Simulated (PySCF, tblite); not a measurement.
# C4H11NO3Si2: geometry, infrared bands and NMR shifts

Aim: predict the infrared bands and NMR shifts of C4H11NO3Si2 (`N[Si@@]1(O[SiH3])CCOC(=O)C1`).

The runs use tblite 0.8.0 and PySCF 2.14.0, with density-fitted response routines of our own; the level of theory stands in each step. All values are computed, except where a source is named. Atoms count from 0, in the outputs and in this text.

### 1 The starting structure

21 atoms, charge 0, multiplicity 1; geometry from: force field or distance geometry start.

Bonds of the start (Å): N0–Si1 1.80, Si1–O2 1.69, O2–Si3 1.68, Si1–C4 1.87, C4–C5 1.52, C5–O6 1.43, O6–C7 1.40, C7–O8 1.26, C7–C9 1.48, C9–Si1 1.86, N0–H10 1.04, N0–H11 1.04, Si3–H12 1.50, Si3–H13 1.48, Si3–H14 1.46, C4–H15 1.11, C4–H16 1.12, C5–H17 1.13, C5–H18 1.10, C9–H19 1.11, C9–H20 1.10.

### 2 Geometry optimisation with GFN2-xTB

What the job is given:

```
{"job": {"kind": "relax", "xc": "GFN2-xTB", "basis": "xTB"}, "charge": 0, "multiplicity": 1}
N     -0.222000     2.407600    -0.408600
Si     0.255100     0.728800     0.012000
O      1.930300     0.701600     0.221700
Si     2.722100    -0.724000    -0.196800
C     -0.723900     0.256500     1.529000
C     -1.521200    -1.000000     1.207900
O     -2.372700    -0.724500     0.089400
C     -1.857200    -0.353900    -1.155500
O     -2.676400    -0.056700    -2.071100
C     -0.390300    -0.342100    -1.359900
H      0.072900     3.000800     0.388400
H      0.358900     2.657900    -1.229500
H      3.593900    -1.076400     0.968300
H      3.645600    -0.423900    -1.309600
H      1.834600    -1.836200    -0.541800
H     -0.095700     0.144100     2.435000
H     -1.502500     1.051800     1.684900
H     -0.745700    -1.758400     0.897200
H     -2.069600    -1.315700     2.107100
H     -0.063200    -1.397800    -1.294600
H     -0.181900     0.077600    -2.354900
```

Launch:

```sh
OMP_NUM_THREADS=1 python probes_run.py task.json out
```

One launch serves the whole session: the jobs run in the order shown.

**Question.** This job is followed by: GFN2-xTB harmonic vibrations, gas phase; GIAO PBE0/pcSseg-1 NMR shielding, non-relativistic, gas phase. What will the session give for the following? strongest single infrared mode (GFN2-xTB); zero-point energy (GFN2-xTB); 13C shifts against TMS (PBE0/pcSseg-1); 1H shifts against TMS (PBE0/pcSseg-1, means over atoms taken as alike); 15N shifts against NH3 (PBE0/pcSseg-1); 29Si shifts against TMS (PBE0/pcSseg-1); 17O shifts against H2O (PBE0/pcSseg-1).

The runs gave:

```
                                                              quantity                                               value
                             strongest single infrared mode (GFN2-xTB)                               1083 cm⁻¹, 912 km/mol
                                          zero-point energy (GFN2-xTB)                                       94.5 kcal/mol
                                13C shifts against TMS (PBE0/pcSseg-1)                         174.9, 66.0, 30.7, 20.6 ppm
1H shifts against TMS (PBE0/pcSseg-1, means over atoms taken as alike)  5.17, 4.57, 4.02, 2.32, 2.01, 1.19, 0.74, 0.68 ppm
                                15N shifts against NH3 (PBE0/pcSseg-1)                                            24.1 ppm
                               29Si shifts against TMS (PBE0/pcSseg-1)                                    -10.6, -41.5 ppm
                                17O shifts against H2O (PBE0/pcSseg-1)                              474.3, 223.0, 30.1 ppm
```

In words: The optimisation took 187 steps and gained 1.251 eV; among the close pairs (by a distance rule), N0–Si1 changed most, from 1.795 to 1.720 Å. All 57 modes are real, so the xTB geometry is a minimum. The strongest single mode, at 1083 cm⁻¹, moves mainly O2. Unscaled tight-binding wavenumbers are off by several per cent, some by more. Its intensities can rank the bands wrongly. C7 (ester carbonyl carbon) lies farthest downfield among carbon, at 174.9 ppm; it is a carbonyl in resonance with an O or N lone pair, the region of acids, esters and amides. At PBE0/pcSseg-1: The largest span, 702 ppm, is at O8, where the paramagnetic term is -536 ppm.

Wall times with 21 atoms in the input: PBE0/pcSseg-1 NMR shielding in PySCF, 55 s, on one thread of Arm Neoverse V2. The times give a sense of scale. The hosts were shared with other jobs, which can slow a run.
